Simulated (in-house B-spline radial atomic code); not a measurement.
# Ts³⁺: a test of the damping (share of the old matrix)

How far can the damping (share of the old matrix) be changed before the Ts³⁺ run goes wrong?

The numbers are computed with in-house B-spline radial atomic code version 1 (non-relativistic LDA (Slater, VWN5), spherical fractional occupations, point nucleus, basis-set limit), except any that are marked as measured or tabulated.

### 1 The system

* element: tennessine (Z = 117)
* charge: +3
* electrons: 114
* configuration: [Rn] 5f14 6d10 7s2 7p2
* Hamiltonian: non-relativistic
* nucleus: point

The outer shells:

[Rn] 5f14 6d10 7s2 7p2
```
[Rn] core
5f [↑↓][↑↓][↑↓][↑↓][↑↓][↑↓][↑↓]
6d [↑↓][↑↓][↑↓][↑↓][↑↓]
7s [↑↓]
7p [↑ ][↑ ][  ]
```

The boxes only draw the filling; these runs are spin-restricted and spherical.

A run counts as converged when the orbital gradient is under the tolerance times 117 hartree (or under the basis's noise floor) and the energy moved by less than 1e-8 hartree times the root of its size. Energy differences under 1e-04 hartree are noise.

Settings, as recorded:

```ini
Z = 117
electrons = 114.0
configuration = [Rn] 5f14 6d10 7s2 7p2
hamiltonian = nr
method = lda,vwn
spin_polarised = False
knot_spacing = 0.22
spline_order = 8
gauss_points = 12
box_radius = 16.22
max_iterations = 70
damping = 0.5
damped_steps = 3
diis_vectors = 10
tolerance = 1e-08
start = Thomas-Fermi
```

The reference is known from an earlier run: -45390.699014 hartree in all. Up to eight levels, counted from the top:

| orbital | occupation | energy (eV) | <r> (bohr) |
| --- | --- | --- | --- |
| 5p | 6 | -570.39 | 0.5276 |
| 5d | 10 | -410.70 | 0.5500 |
| 5f | 14 | -201.94 | 0.6024 |
| 6s | 2 | -149.99 | 1.039 |
| 6p | 6 | -118.41 | 1.105 |
| 6d | 10 | -66.055 | 1.304 |
| 7s | 2 | -37.682 | 2.288 |
| 7p | 2 | -29.424 | 2.567 |

### 2 Damping (share of the old matrix) 0

Settings: those of step 1 with these lines changed.

```diff
@@ -11,3 +11,3 @@
 max_iterations = 70
-damping = 0.5
+damping = 0
 damped_steps = 3
```

Command:

```
$ python run_scf.py task.json out
```

One command runs all members of the session, one after another, from task.json.

Results of the run (chosen fields of its result record, rounded):

```text
{
  "status": "converged",
  "scf [iteration, energy, orbital gradient]": [
    [1, -45366.6156712, 1.38],
    [2, -45372.6691142, 0.782],
    [3, -45368.0854057, 0.832],
    [4, -45371.7623445, 0.852],
    [5, -45366.9475153, 0.874],
    [6, -45390.5881874, 0.0537],
    [7, -45390.6818427, 0.0233],
    [8, -45390.699012, 0.000297],
    [9, -45390.699014, 8.36e-05],
    [10, -45390.6990142, 3.78e-06],
    [11, -45390.6990142, 2.6e-07]
  ],
  "energy [hartree]": {"total": -45390.6990142, "kinetic": 45381.1894203, "nuclear": -107326.02138, "coulomb": 17182.6460624, "xc": -628.513116482},
  "orbitals [hartree, bohr; first row names the columns]": [
    ["name", "occ", "eps", "<r>"],
    ["1s", 2.0, -6079.7791, 0.012908],
    ["2s", 2.0, -1109.015, 0.053562],
    ["2p", 6.0, -1081.4835, 0.045039],
    ["3s", 2.0, -304.72441, 0.13099],
    ["3p", 6.0, -290.48723, 0.12351],
    ["3d", 10.0, -263.77375, 0.10606],
    ["4s", 2.0, -89.505658, 0.26862],
    ["4p", 6.0, -82.387541, 0.26512],
    ["4d", 10.0, -68.956637, 0.2556],
    ["5s", 2.0, -24.160877, 0.51781],
    ["5p", 6.0, -20.961442, 0.52761],
    ["4f", 14.0, -49.973599, 0.23364],
    ["5d", 10.0, -15.093104, 0.55],
    ["6s", 2.0, -5.5120837, 1.0385],
    ["6p", 6.0, -4.3515082, 1.105],
    ["5f", 14.0, -7.4209933, 0.6024],
    ["6d", 10.0, -2.4274594, 1.3036],
    ["7s", 2.0, -1.384772, 2.2876],
    ["7p", 2.0, -1.0813046, 2.5674]
  ],
  "sum_r [bohr^k]": {"-1": 917.3164, "1": 60.01024, "2": 70.1825},
  "energy_minus_base [hartree]": -5.02041075e-10
}
```

It took 0.13 s on 1 thread, shared host.

energy_minus_base is the energy less that of the reference run.

### 3 Damping (share of the old matrix) 0.2

Settings: those of step 2 with these lines changed.

```diff
@@ -11,3 +11,3 @@
 max_iterations = 70
-damping = 0
+damping = 0.2
 damped_steps = 3
```

From the record:

```text
{
  "status": "converged",
  "scf [iteration, energy, orbital gradient]": [
    [1, -45366.6156712, 1.38],
    [2, -45372.6691142, 0.782],
    [3, -45384.4439297, 0.486],
    [4, -45388.4029276, 0.3],
    [5, -45388.1732018, 0.303],
    [6, -45390.6972497, 0.00705],
    [7, -45390.6987175, 0.00309],
    [8, -45390.6990141, 6.16e-05],
    [9, -45390.6990142, 7.54e-06],
    [10, -45390.6990142, 2.61e-07]
  ],
  "energy [hartree]": {"total": -45390.6990142, "kinetic": 45381.1893539, "nuclear": -107326.021285, "coulomb": 17182.6460323, "xc": -628.513115471},
  "orbitals [hartree, bohr; first row names the columns]": [
    ["name", "occ", "eps", "<r>"],
    ["1s", 2.0, -6079.7791, 0.012908],
    ["2s", 2.0, -1109.015, 0.053562],
    ["2p", 6.0, -1081.4835, 0.045039],
    ["3s", 2.0, -304.72441, 0.13099],
    ["3p", 6.0, -290.48723, 0.12351],
    ["3d", 10.0, -263.77375, 0.10606],
    ["4s", 2.0, -89.505658, 0.26862],
    ["4p", 6.0, -82.387541, 0.26512],
    ["4d", 10.0, -68.956638, 0.2556],
    ["5s", 2.0, -24.160877, 0.51781],
    ["5p", 6.0, -20.961442, 0.52761],
    ["4f", 14.0, -49.973599, 0.23364],
    ["5d", 10.0, -15.093104, 0.55],
    ["6s", 2.0, -5.5120835, 1.0385],
    ["6p", 6.0, -4.3515079, 1.105],
    ["5f", 14.0, -7.4209933, 0.6024],
    ["6d", 10.0, -2.4274591, 1.3036],
    ["7s", 2.0, -1.3847718, 2.2876],
    ["7p", 2.0, -1.0813044, 2.5674]
  ],
  "sum_r [bohr^k]": {"-1": 917.3164, "1": 60.01024, "2": 70.18249},
  "energy_minus_base [hartree]": -4.72937245e-10
}
```

Run time: 0.12 s. Hardware: 1 thread, shared host.

### 4 Damping (share of the old matrix) 0.8

Settings: those of step 3 with these lines changed.

```diff
@@ -11,3 +11,3 @@
 max_iterations = 70
-damping = 0.2
+damping = 0.8
 damped_steps = 3
```

From the record:

```text
{
  "status": "converged",
  "scf [iteration, energy, orbital gradient]": [
    [1, -45366.6156712, 1.38],
    [2, -45372.6691142, 0.782],
    [3, -45382.8824806, 0.503],
    [4, -45387.436723, 0.309],
    [5, -45387.0993773, 0.337],
    [6, -45390.6977852, 0.0085],
    [7, -45390.6990018, 0.00112],
    [8, -45390.6990135, 0.000152],
    [9, -45390.6990142, 1.05e-05],
    [10, -45390.6990142, 6.51e-07]
  ],
  "energy [hartree]": {"total": -45390.6990142, "kinetic": 45381.1894289, "nuclear": -107326.021607, "coulomb": 17182.6462835, "xc": -628.513119638},
  "orbitals [hartree, bohr; first row names the columns]": [
    ["name", "occ", "eps", "<r>"],
    ["1s", 2.0, -6079.7791, 0.012908],
    ["2s", 2.0, -1109.015, 0.053562],
    ["2p", 6.0, -1081.4835, 0.045039],
    ["3s", 2.0, -304.72441, 0.13099],
    ["3p", 6.0, -290.48723, 0.12351],
    ["3d", 10.0, -263.77374, 0.10606],
    ["4s", 2.0, -89.505656, 0.26862],
    ["4p", 6.0, -82.387539, 0.26512],
    ["4d", 10.0, -68.956635, 0.2556],
    ["5s", 2.0, -24.160875, 0.51781],
    ["5p", 6.0, -20.96144, 0.52761],
    ["4f", 14.0, -49.973597, 0.23364],
    ["5d", 10.0, -15.093102, 0.55],
    ["6s", 2.0, -5.5120818, 1.0385],
    ["6p", 6.0, -4.3515064, 1.105],
    ["5f", 14.0, -7.4209911, 0.6024],
    ["6d", 10.0, -2.4274578, 1.3036],
    ["7s", 2.0, -1.3847712, 2.2876],
    ["7p", 2.0, -1.0813039, 2.5674]
  ],
  "sum_r [bohr^k]": {"-1": 917.3164, "1": 60.01023, "2": 70.18246},
  "energy_minus_base [hartree]": -4.65661287e-10
}
```

Run time: 0.12 s. Hardware: 1 thread, shared host.

### 5 Damping (share of the old matrix) 0.95

Settings: those of step 4 with these lines changed.

```diff
@@ -11,3 +11,3 @@
 max_iterations = 70
-damping = 0.8
+damping = 0.95
 damped_steps = 3
```

From the record:

```text
{
  "status": "converged",
  "scf [iteration, energy, orbital gradient]": [
    [1, -45366.6156712, 1.38],
    [2, -45372.6691142, 0.782],
    [3, -45375.5440958, 0.716],
    [4, -45377.9840643, 0.653],
    [5, -45375.2342285, 0.689],
    [6, -45390.6482891, 0.0344],
    [7, -45390.6932157, 0.0134],
    [8, -45390.6990127, 0.000348],
    [9, -45390.6990141, 3.35e-05],
    [10, -45390.6990142, 3.23e-06],
    [11, -45390.6990142, 1.41e-07]
  ],
  "energy [hartree]": {"total": -45390.6990142, "kinetic": 45381.1893639, "nuclear": -107326.021277, "coulomb": 17182.6460143, "xc": -628.513115333},
  "orbitals [hartree, bohr; first row names the columns]": [
    ["name", "occ", "eps", "<r>"],
    ["1s", 2.0, -6079.7791, 0.012908],
    ["2s", 2.0, -1109.015, 0.053562],
    ["2p", 6.0, -1081.4835, 0.045039],
    ["3s", 2.0, -304.72441, 0.13099],
    ["3p", 6.0, -290.48723, 0.12351],
    ["3d", 10.0, -263.77375, 0.10606],
    ["4s", 2.0, -89.505658, 0.26862],
    ["4p", 6.0, -82.387541, 0.26512],
    ["4d", 10.0, -68.956638, 0.2556],
    ["5s", 2.0, -24.160877, 0.51781],
    ["5p", 6.0, -20.961442, 0.52761],
    ["4f", 14.0, -49.973599, 0.23364],
    ["5d", 10.0, -15.093104, 0.55],
    ["6s", 2.0, -5.5120838, 1.0385],
    ["6p", 6.0, -4.3515082, 1.105],
    ["5f", 14.0, -7.4209935, 0.6024],
    ["6d", 10.0, -2.4274594, 1.3036],
    ["7s", 2.0, -1.3847719, 2.2876],
    ["7p", 2.0, -1.0813045, 2.5674]
  ],
  "sum_r [bohr^k]": {"-1": 917.3164, "1": 60.01024, "2": 70.1825},
  "energy_minus_base [hartree]": -4.8748916e-10
}
```

Wall time 0.13 s (1 thread, shared host).

### 6 What each setting did

| run | outcome | iterations | energy less the reference (hartree) |
| --- | --- | --- | --- |
| reference | converged | 10 | 0 |
| damping (share of the old matrix) 0 | converged | 11 | below noise |
| damping (share of the old matrix) 0.2 | converged | 10 | below noise |
| damping (share of the old matrix) 0.8 | converged | 10 | below noise |
| damping (share of the old matrix) 0.95 | converged | 11 | below noise |

**Reading.** Of 4 changed inputs, 4 gave the reference energy within 1e-04 hartree. Among the runs that reach the reference energy the iterations number 10 to 11, against 10: this setting changes the number of steps, not the answer. No value tried here spoils the result.
